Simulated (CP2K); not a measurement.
# PM6 run of BBrCl2 (bromodichloroborane)

What is the vertical singlet–triplet gap of BBrCl2 (bromodichloroborane) at PM6? 

The results are computed with CP2K 2026.2.

11 further runs of the same task are left out: 7 that didn't finish, 4 set aside as unsound or not needed.

## (1) The structure to begin with

BBrCl2 has 4 atoms, charge 0, and is taken as a singlet. SMILES: `ClB(Cl)Br`. The shape is that of a PBE0-D4/def2-TZVP optimisation.

Bond lengths: Cl1–B2 1.735 Å, B2–Cl3 1.735 Å, B2–Br4 1.901 Å. Angles: Cl1–B2–Cl3 120.1°, Cl1–B2–Br4 119.9°, Cl3–B2–Br4 119.9°.

## (2) A single-point energy at PM6

File calc.inp:

```
&GLOBAL
    PROJECT_NAME calc
    RUN_TYPE ENERGY
    PRINT_LEVEL MEDIUM
&END GLOBAL
&FORCE_EVAL
    METHOD QUICKSTEP
    &DFT
        CHARGE 0
        MULTIPLICITY 1
        &QS
            METHOD PM6
            EPS_DEFAULT 1.0E-10
            &SE
                &COULOMB
                    CUTOFF [angstrom] 50
                    RC_RANGE [angstrom] 0
                &END COULOMB
                &EXCHANGE
                    CUTOFF [angstrom] 50
                    RC_RANGE [angstrom] 0
                &END EXCHANGE
            &END SE
        &END QS
        &POISSON
            PERIODIC NONE
            POISSON_SOLVER ANALYTIC
        &END POISSON
        &SCF
            SCF_GUESS ATOMIC
            EPS_SCF 1.0E-06
            MAX_SCF 150
            &DIAGONALIZATION
                ALGORITHM STANDARD
            &END DIAGONALIZATION
            &MIXING
                METHOD DIRECT_P_MIXING
                ALPHA 0.4
            &END MIXING
        &END SCF
        &PRINT
            &MOMENTS
                PERIODIC F
                REFERENCE COM
                MAX_MOMENT 1
            &END MOMENTS
            &MO ON
                ENERGIES T
                OCCUPATION_NUMBERS T
                NDIGITS 6
                &EACH
                    QS_SCF 0
                &END EACH
                ADD_LAST NUMERIC
            &END MO
            &HIRSHFELD OFF
            &END HIRSHFELD
        &END PRINT
    &END DFT
    &SUBSYS
        &CELL
            ABC [angstrom] 13.6 14.7 14.7
            PERIODIC NONE
        &END CELL
        &COORD
            SCALED T
            Cl   0.55846324   0.56871088   0.59178231
            B    0.51839706   0.52081293   0.49051020
            Cl   0.54833088   0.40917347   0.46413605
            Br   0.44153676   0.59082653   0.40821769
        &END COORD
    &END SUBSYS
&END FORCE_EVAL
```

Command:

```sh
$ OMP_NUM_THREADS=1 cp2k.psmp calc.inp > calc.out
```

Log, shortened:

```text
CP2K| version string:                                       CP2K version 2026.2
[...]
 GLOBAL| Method name                                                        CP2K
[...]
 GLOBAL| Run type                                                         ENERGY
[...]
                             - Atoms:                                          4
[...]
                             - Spherical basis functions:                     31
[...]
 Number of electrons:                                                         24
[...]
     1 P_Mix/Diag. 0.40E+00    0.0     0.52489252       -27.0886360780 -2.71E+01
[...]
    16 DIIS/Diag.  0.23E-06    0.0     0.00000087       -29.2187708549 -3.97E-11
  *** SCF run converged in    16 steps ***
  Core-core repulsion energy [eV]:                           1004.63546608665479
  Core Hamiltonian energy [eV]:                             -1238.09785028522856
  Two-electron integral energy [eV]:                        -1123.24161070413993
  Electronic energy [eV]:                                   -1799.71865563729875
  Total energy [eV]:                                         -795.08318955064385
  Atomic reference energy [eV]:                               791.87465809914374
  Heat of formation [kcal/mol]:                               -73.99049886972479
[...]
 SE_DIPOLE| Moment [Debye]         -0.16616191       0.16327507      -0.19310512
 SE_DIPOLE| Derivative [a.u.]       0.00000000       0.00000000       0.00000000
 ENERGY| Total FORCE_EVAL ( QS ) energy [hartree]            -29.218770854944115
[...]
```

Wall time 0.28 s (1 thread of Arm Neoverse V1, shared host).

## (3) The triplet

File gas.inp:

```
&GLOBAL
 PROJECT_NAME gas
 RUN_TYPE ENERGY
 PRINT_LEVEL MEDIUM
&END GLOBAL

&FORCE_EVAL
 METHOD Quickstep
 &DFT
  MULTIPLICITY 3
  UKS T
  &QS
   METHOD PM6
   EPS_DEFAULT 1.0E-10
   &SE
    &COULOMB
     CUTOFF [angstrom] 50
     RC_RANGE [angstrom] 0
    &END COULOMB
    &EXCHANGE
     CUTOFF [angstrom] 50
     RC_RANGE [angstrom] 0
    &END EXCHANGE
   &END SE
  &END QS
  &POISSON
   PERIODIC NONE
   POISSON_SOLVER ANALYTIC
  &END POISSON
  ! self-consistent field
  &SCF
   SCF_GUESS ATOMIC
   EPS_SCF 1.0E-06
   MAX_SCF 150
   &DIAGONALIZATION
    ALGORITHM STANDARD
   &END DIAGONALIZATION
   &MIXING
    METHOD DIRECT_P_MIXING
    ALPHA 0.4
   &END MIXING
  &END SCF
  ! extra output
  &PRINT
   &MOMENTS
    PERIODIC F
    REFERENCE COM
    MAX_MOMENT 1
   &END MOMENTS
   &MO ON
    ENERGIES T
    OCCUPATION_NUMBERS T
    NDIGITS 6
    &EACH
     QS_SCF 0
    &END EACH
    ADD_LAST NUMERIC
   &END MO
   &HIRSHFELD OFF
   &END HIRSHFELD
  &END PRINT
 &END DFT
 &SUBSYS
  ! vacuum box
  &CELL
   ABC 13.6 14.7 14.7
   PERIODIC NONE
  &END CELL
  &COORD
   SCALED T
   Cl   0.55846324   0.56871088   0.59178231
   B    0.51839706   0.52081293   0.49051020
   Cl   0.54833088   0.40917347   0.46413605
   Br   0.44153676   0.59082653   0.40821769
  &END COORD
 &END SUBSYS
&END FORCE_EVAL
```

Command:

```sh
$ OMP_NUM_THREADS=1 cp2k.psmp -i gas.inp > gas.out 2>&1
```

Log, shortened:

```text
CP2K| version string:                                       CP2K version 2026.2
[...]
 GLOBAL| Method name                                                        CP2K
[...]
 GLOBAL| Run type                                                         ENERGY
[...]
                             - Atoms:                                          4
[...]
                             - Spherical basis functions:                     31
[...]
 Number of electrons:                                                         13
[...]
     1 P_Mix/Diag. 0.40E+00    0.0     0.62222374       -27.0886360780 -2.71E+01
[...]
    18 DIIS/Diag.  0.18E-06    0.0     0.00000061       -29.1175673686 -5.12E-12
  *** SCF run converged in    18 steps ***
  Core-core repulsion energy [eV]:                           1004.63546608665479
  Core Hamiltonian energy [eV]:                             -1224.29065830755985
  Two-electron integral energy [eV]:                        -1145.34822083188828
  Electronic energy [eV]:                                   -1796.96476872350377
  Total energy [eV]:                                         -792.32930263684921
  Atomic reference energy [eV]:                               791.87465809914374
  Heat of formation [kcal/mol]:                               -10.48435293894315
[...]
 SE_DIPOLE| Moment [Debye]          1.66855301      -1.64339478       1.93054709
 SE_DIPOLE| Derivative [a.u.]       0.00000000       0.00000000       0.00000000
 ENERGY| Total FORCE_EVAL ( QS ) energy [hartree]            -29.117567368627078
[...]
```

Run time: 0.36 s. Hardware: 1 thread of Arm Neoverse V1, shared host.

## (4) What came out

At PM6:

| quantity | value |
| --- | --- |
| singlet: total energy | -29.21877 Eh |
| singlet: dipole moment | 0.30 D |
| singlet: HOMO energy | -11.09 eV |
| singlet: heat of formation | -74.0 kcal/mol |
| triplet: total energy | -29.11757 Eh |
| triplet: dipole moment | 3.04 D |
| triplet: HOMO energy (highest over α and β) | -8.09 eV |
| triplet: heat of formation | -10.5 kcal/mol |
| vertical energy of the triplet above the singlet | 2.754 eV |

At this shape the triplet lies 2.75 eV (64 kcal/mol) above the singlet.
